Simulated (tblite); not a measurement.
# SbNH4S (SMILES [NH2][SbH][SH]) at IPEA1-xTB

Aim: the electronic atomisation energy of SbNH4S at IPEA1-xTB, from 5 runs. The job is set up through a Python script.

Program for the calculation: tblite 0.8.0.

12 further runs of the same task are left out: 12 set aside as unsound or not needed.

**1. Starting point**

SbNH4S has 7 atoms, charge 0, and is taken as a singlet. As SMILES, `[NH2][SbH][SH]`. The shape comes from GFN2-xTB, which is rough for such elements, and wasn't checked as a minimum. This is one conformer, not always the lowest.

Bond lengths: N1–Sb2 2.013 Å, Sb2–S3 2.446 Å, N1–H4 1.013 Å, N1–H5 1.012 Å, Sb2–H6 1.701 Å, S3–H7 1.322 Å. Angles: N1–Sb2–S3 97.9°, N1–Sb2–H6 88.7°, S3–Sb2–H6 89.9°, Sb2–N1–H4 112.1°, Sb2–N1–H5 113.0°, Sb2–S3–H7 96.4°, H4–N1–H5 106.8°.

**2. Energy and gradient at IPEA1-xTB**

The input, run.py:

```python
"""IPEA1-xTB energy and gradient"""
import json
import numpy as np
from tblite.interface import Calculator

symbols = ["N", "Sb", "S", "H", "H", "H", "H"]
numbers = np.array([7, 51, 16, 1, 1, 1, 1])
positions = np.array([
    [-1.110120, 0.854710, -0.577020],
    [0.819620, 0.728640, -0.019020],
    [0.850180, -1.648850, 0.556630],
    [-1.702470, 0.227870, -0.045170],
    [-1.253720, 0.635270, -1.554430],
    [0.344470, 1.104980, 1.570030],
    [2.052030, -1.902610, 0.068980],
]) / 0.52917721

calculator = Calculator("IPEA1-xTB", numbers, positions, charge=0, uhf=0)
calculator.set("verbosity", 0)
calculator.set("accuracy", 0.1)
calculator.add("spin-polarization", 1.0)
sp = calculator.singlepoint()

print(f"Total energy: {sp.get('energy') * 27.211386:.8f} eV")
eps = np.atleast_2d(sp.get("orbital-energies")) * 27.211386
occ = np.atleast_2d(sp.get("orbital-occupations"))
filled = occ.sum(axis=0) if eps.shape[0] == 1 else occ[0]
homo = np.nonzero(filled > 0.5)[0].max()
print(f"HOMO {eps[0, homo]:.4f} eV")
if homo + 1 < eps.shape[1]:
    print(f"LUMO {eps[0, homo + 1]:.4f} eV, gap {eps[0, homo + 1] - eps[0, homo]:.4f} eV")
mu = sp.get("dipole") * 2.541746
print(f"dipole: {np.linalg.norm(mu):.4f} D, components " + " ".join(f"{c:.4f}" for c in mu))
q = sp.get("charges")
g = sp.get("gradient")
print("atom     charge      dE/dx        dE/dy        dE/dz   (Eh/bohr)")
for i, s in enumerate(symbols):
    print(f"{s:<2}{i + 1:<3} {q[i]:9.4f} {g[i, 0]:12.7f} {g[i, 1]:12.7f} {g[i, 2]:12.7f}")
print(f"gradient norm {np.linalg.norm(g):.6f} Eh/bohr")
out = {k: np.asarray(sp.get(k)).tolist() for k in ("energy", "gradient", "charges", "dipole", "orbital-energies", "orbital-occupations")}
out.update(symbols=symbols, positions=(positions * 0.529177210903).tolist())
json.dump(out, open("results.json", "w"))
```

Run with:

```console
python run.py
```

The log of the run:

```text
Total energy: -335.30785321 eV
HOMO -11.0118 eV
LUMO -6.0943 eV, gap 4.9175 eV
dipole: 2.1617 D, components 1.1838 0.0358 -1.8084
atom     charge      dE/dx        dE/dy        dE/dz   (Eh/bohr)
N 1     -0.3858    0.0204711    0.0030629    0.0080383
Sb2      0.2961   -0.0143879    0.0029384   -0.0273820
S 3     -0.2499   -0.0139001   -0.0047542    0.0086806
H 4      0.1426    0.0004334   -0.0010798    0.0008515
H 5      0.1321    0.0002613   -0.0011667   -0.0013637
H 6     -0.0448   -0.0067685    0.0023593    0.0167350
H 7      0.1098    0.0138908   -0.0013599   -0.0055596
gradient norm 0.048085 Eh/bohr
```

Run time: 0.15 s. Hardware: 1 thread of Intel Xeon at 2.70GHz, shared host.

**3. The H atom: a single-point energy at IPEA1-xTB**

The input, run.py:

```python
import json
import numpy as np
from tblite.interface import Calculator

symbols = ["H"]
numbers = np.array([1])
positions = np.array([  # bohr
    [0.000000, 0.000000, 0.000000],
])

tb = Calculator("IPEA1-xTB", numbers, positions, charge=0, uhf=1)
tb.set("verbosity", 0)
tb.set("accuracy", 0.1)
tb.add("spin-polarization", 1.0)
result = tb.singlepoint()

print(f"Energy: {result.get('energy') * 2625.4996:.8f} kJ/mol")
eps = np.atleast_2d(result.get("orbital-energies")) * 27.211386
occ = np.atleast_2d(result.get("orbital-occupations"))
filled = occ.sum(axis=0) if eps.shape[0] == 1 else occ[0]
homo = np.nonzero(filled > 0.5)[0].max()
print("  MO   occupation   energy/eV")
for i in range(max(0, homo - 4), min(eps.shape[1], homo + 5)):
    print(f"{i + 1:4d} {filled[i]:10.4f} {eps[0, i]:12.4f}")
mu = result.get("dipole") * 2.541746
print(f"dipole: {np.linalg.norm(mu):.4f} D, components " + " ".join(f"{c:.4f}" for c in mu))
q = result.get("charges")
print("Charges:", " ".join(f"{s}{i + 1}={c:+.4f}" for i, (s, c) in enumerate(zip(symbols, q))))
out = {k: np.asarray(result.get(k)).tolist() for k in ("energy", "gradient", "charges", "dipole", "orbital-energies", "orbital-occupations")}
out.update(symbols=symbols, positions=(positions * 0.529177210903).tolist())
json.dump(out, open("results.json", "w"))
```

Run the same way, it converges to -0.42249 Eh (log not shown).

**4. The N atom: the energy at IPEA1-xTB**

The input, job.py:

```python
import json
import numpy as np
from tblite.interface import Calculator

symbols = ["N"]
numbers = np.array([7])
positions = np.array([
    [0.000000, 0.000000, 0.000000],
]) / 0.52917721

xtb = Calculator("IPEA1-xTB", numbers, positions, charge=0, uhf=3)
xtb.set("accuracy", 0.1)
xtb.add("spin-polarization", 1.0)
result = xtb.singlepoint()

print(f"total energy: {result.get('energy') * 627.5095:.8f} kcal/mol")
eps = np.atleast_2d(result.get("orbital-energies")) * 27.211386
occ = np.atleast_2d(result.get("orbital-occupations"))
filled = occ.sum(axis=0) if eps.shape[0] == 1 else occ[0]
homo = np.nonzero(filled > 0.5)[0].max()
print("  MO   occupation   energy/eV")
for i in range(max(0, homo - 4), min(eps.shape[1], homo + 5)):
    print(f"{i + 1:4d} {filled[i]:10.4f} {eps[0, i]:12.4f}")
mu = result.get("dipole") * 2.541746
print(f"Dipole moment: {np.linalg.norm(mu):.4f} D, components " + " ".join(f"{c:.4f}" for c in mu))
q = result.get("charges")
print("Charges:", " ".join(f"{s}{i + 1}={c:+.4f}" for i, (s, c) in enumerate(zip(symbols, q))))
out = {k: np.asarray(result.get(k)).tolist() for k in ("energy", "gradient", "charges", "dipole", "orbital-energies", "orbital-occupations")}
out.update(symbols=symbols, positions=(positions * 0.529177210903).tolist())
json.dump(out, open("results.json", "w"))
```

Run with:

```console
python job.py
```

The log of the run:

```text
------------------------------------------------------------
  cycle        total energy    energy error   density error
------------------------------------------------------------
      1     -3.471984086780  -3.4719841E+00   1.2247449E+00
      2     -3.471984086780   0.0000000E+00   7.3484692E-01
      3     -3.471984086780   0.0000000E+00   4.4086407E-05
      4     -3.471984086780   0.0000000E+00   3.0838902E-13
------------------------------------------------------------

 total:                                   0.001 sec
total energy: -2178.70299830 kcal/mol
  MO   occupation   energy/eV
   1     1.0000     -26.2857
   2     1.0000     -16.5041
   3     1.0000     -16.5041
   4     1.0000     -16.5041
   5     0.0000      -8.1272
Dipole moment: 0.0000 D, components -0.0000 0.0000 0.0000
Charges: N1=+0.0000
```

Run time: 0.22 s. Hardware: 1 thread of Intel Xeon at 2.70GHz, shared host.

**5. The S atom: a single-point energy at IPEA1-xTB**

The input, start.xyz:

```xyz
1

S      0.000000     0.000000     0.000000
```

The input, xtb_job.py:

```python
# IPEA1-xTB single point
import json
import numpy as np
from tblite.interface import Calculator
from tblite.interface import symbols_to_numbers

symbols = list(map(str, np.loadtxt("start.xyz", skiprows=2, usecols=0, dtype=str, ndmin=1)))
numbers = np.array(symbols_to_numbers(symbols))
positions = np.loadtxt("start.xyz", skiprows=2, usecols=(1, 2, 3), ndmin=2) / 0.529177210903

tb = Calculator("IPEA1-xTB", numbers, positions, charge=0, uhf=2)
tb.set("verbosity", 0)
tb.set("accuracy", 0.1)
tb.add("spin-polarization", 1.0)
res = tb.singlepoint()

print(f"total energy: {res.get('energy') * 2625.4996:.8f} kJ/mol")
eps = np.atleast_2d(res.get("orbital-energies")) * 27.211386
occ = np.atleast_2d(res.get("orbital-occupations"))
filled = occ.sum(axis=0) if eps.shape[0] == 1 else occ[0]
homo = np.nonzero(filled > 0.5)[0].max()
print(f"HOMO {eps[0, homo]:.4f} eV")
if homo + 1 < eps.shape[1]:
    print(f"LUMO {eps[0, homo + 1]:.4f} eV, gap {eps[0, homo + 1] - eps[0, homo]:.4f} eV")
mu = res.get("dipole") * 2.541746
print(f"Dipole moment: {np.linalg.norm(mu):.4f} D, components " + " ".join(f"{c:.4f}" for c in mu))
q = res.get("charges")
print("Charges:", " ".join(f"{s}{i + 1}={c:+.4f}" for i, (s, c) in enumerate(zip(symbols, q))))
out = {k: np.asarray(res.get(k)).tolist() for k in ("energy", "gradient", "charges", "dipole", "orbital-energies", "orbital-occupations")}
out.update(symbols=symbols, positions=(positions * 0.529177210903).tolist())
json.dump(out, open("results.json", "w"))
```

Run the same way, it converges to -3.61676 Eh (log not shown).

**6. The Sb atom: the energy at IPEA1-xTB**

The input, xtb_job.py:

```python
import json
import numpy as np
from tblite.interface import Calculator
from tblite.interface import symbols_to_numbers

geometry = """
Sb     0.000000     0.000000     0.000000
"""
lines = [l.split() for l in geometry.strip().splitlines()]
symbols = [l[0] for l in lines]
numbers = np.array(symbols_to_numbers(symbols))
positions = np.array([l[1:4] for l in lines], float) / 0.529177210903

xtb = Calculator("IPEA1-xTB", numbers, positions, charge=0, uhf=3)
xtb.set("accuracy", 0.1)
xtb.add("spin-polarization", 1.0)
result = xtb.singlepoint()

print(f"total energy: {result.get('energy') * 627.5095:.8f} kcal/mol")
eps = np.atleast_2d(result.get("orbital-energies")) * 27.211386
occ = np.atleast_2d(result.get("orbital-occupations"))
filled = occ.sum(axis=0) if eps.shape[0] == 1 else occ[0]
homo = np.nonzero(filled > 0.5)[0].max()
print(f"HOMO {eps[0, homo]:.4f} eV")
if homo + 1 < eps.shape[1]:
    print(f"LUMO {eps[0, homo + 1]:.4f} eV, gap {eps[0, homo + 1] - eps[0, homo]:.4f} eV")
mu = result.get("dipole") * 2.541746
print(f"dipole: {np.linalg.norm(mu):.4f} D, components " + " ".join(f"{c:.4f}" for c in mu))
q = result.get("charges")
print("Charges:", " ".join(f"{s}{i + 1}={c:+.4f}" for i, (s, c) in enumerate(zip(symbols, q))))
out = {k: np.asarray(result.get(k)).tolist() for k in ("energy", "gradient", "charges", "dipole", "orbital-energies", "orbital-occupations")}
out.update(symbols=symbols, positions=(positions * 0.529177210903).tolist())
json.dump(out, open("results.json", "w"))
```

Run with:

```console
python xtb_job.py
```

The log of the run:

```text
------------------------------------------------------------
  cycle        total energy    energy error   density error
------------------------------------------------------------
      1     -2.368663170287  -2.3686632E+00   1.2247449E+00
      2     -2.368663170287   0.0000000E+00   7.3484692E-01
      3     -2.368663170287   0.0000000E+00   4.4086407E-05
      4     -2.368663170287   0.0000000E+00   3.0838902E-13
------------------------------------------------------------

 total:                                   0.001 sec
total energy: -1486.35864166 kcal/mol
HOMO -8.6528 eV
LUMO -2.7365 eV, gap 5.9162 eV
dipole: 0.0000 D, components 0.0000 0.0000 0.0000
Charges: Sb1=-0.0000
```

Wall time 0.16 s (1 thread of Intel Xeon at 2.70GHz, shared host).

**7. Summary of results**

At IPEA1-xTB:

| quantity | value |
| --- | --- |
| molecule: total energy | -12.32234 Eh |
| molecule: dipole moment | 2.16 D |
| molecule: HOMO energy | -11.01 eV |
| molecule: LUMO energy | -6.09 eV |
| molecule: HOMO–LUMO gap | 4.92 eV |
| molecule: largest force on an atom | 1.598 eV/Å |
| H atom: total energy | -0.42249 Eh |
| H atom: dipole moment | 0.00 D |
| H atom: HOMO energy (as the program lists it) | -12.47 eV |
| H atom: largest force on an atom | 0.000 eV/Å |
| N atom: total energy | -3.47198 Eh |
| N atom: dipole moment | 0.00 D |
| N atom: HOMO energy (as the program lists it) | -16.50 eV |
| N atom: LUMO energy (as the program lists it) | -8.13 eV |
| N atom: largest force on an atom | 0.000 eV/Å |
| S atom: total energy | -3.61676 Eh |
| S atom: dipole moment | 0.00 D |
| S atom: HOMO energy (as the program lists it) | -12.98 eV |
| S atom: LUMO energy (as the program lists it) | -2.46 eV |
| S atom: largest force on an atom | 0.000 eV/Å |
| Sb atom: total energy | -2.36866 Eh |
| Sb atom: dipole moment | 0.00 D |
| Sb atom: HOMO energy (as the program lists it) | -8.65 eV |
| Sb atom: LUMO energy (as the program lists it) | -2.74 eV |
| Sb atom: largest force on an atom | 0.000 eV/Å |
| electronic atomisation energy | 31.973 eV |

Taking the molecule apart into free atoms costs 31.97 eV (737 kcal/mol), before zero-point energy and without spin-orbit coupling. The largest force (molecule) is 1.60 eV/Å: the shape isn't a stationary point for this species at this level. Tight-binding and semi-empirical models aren't fitted to free atoms, so this value can be far from the true one.
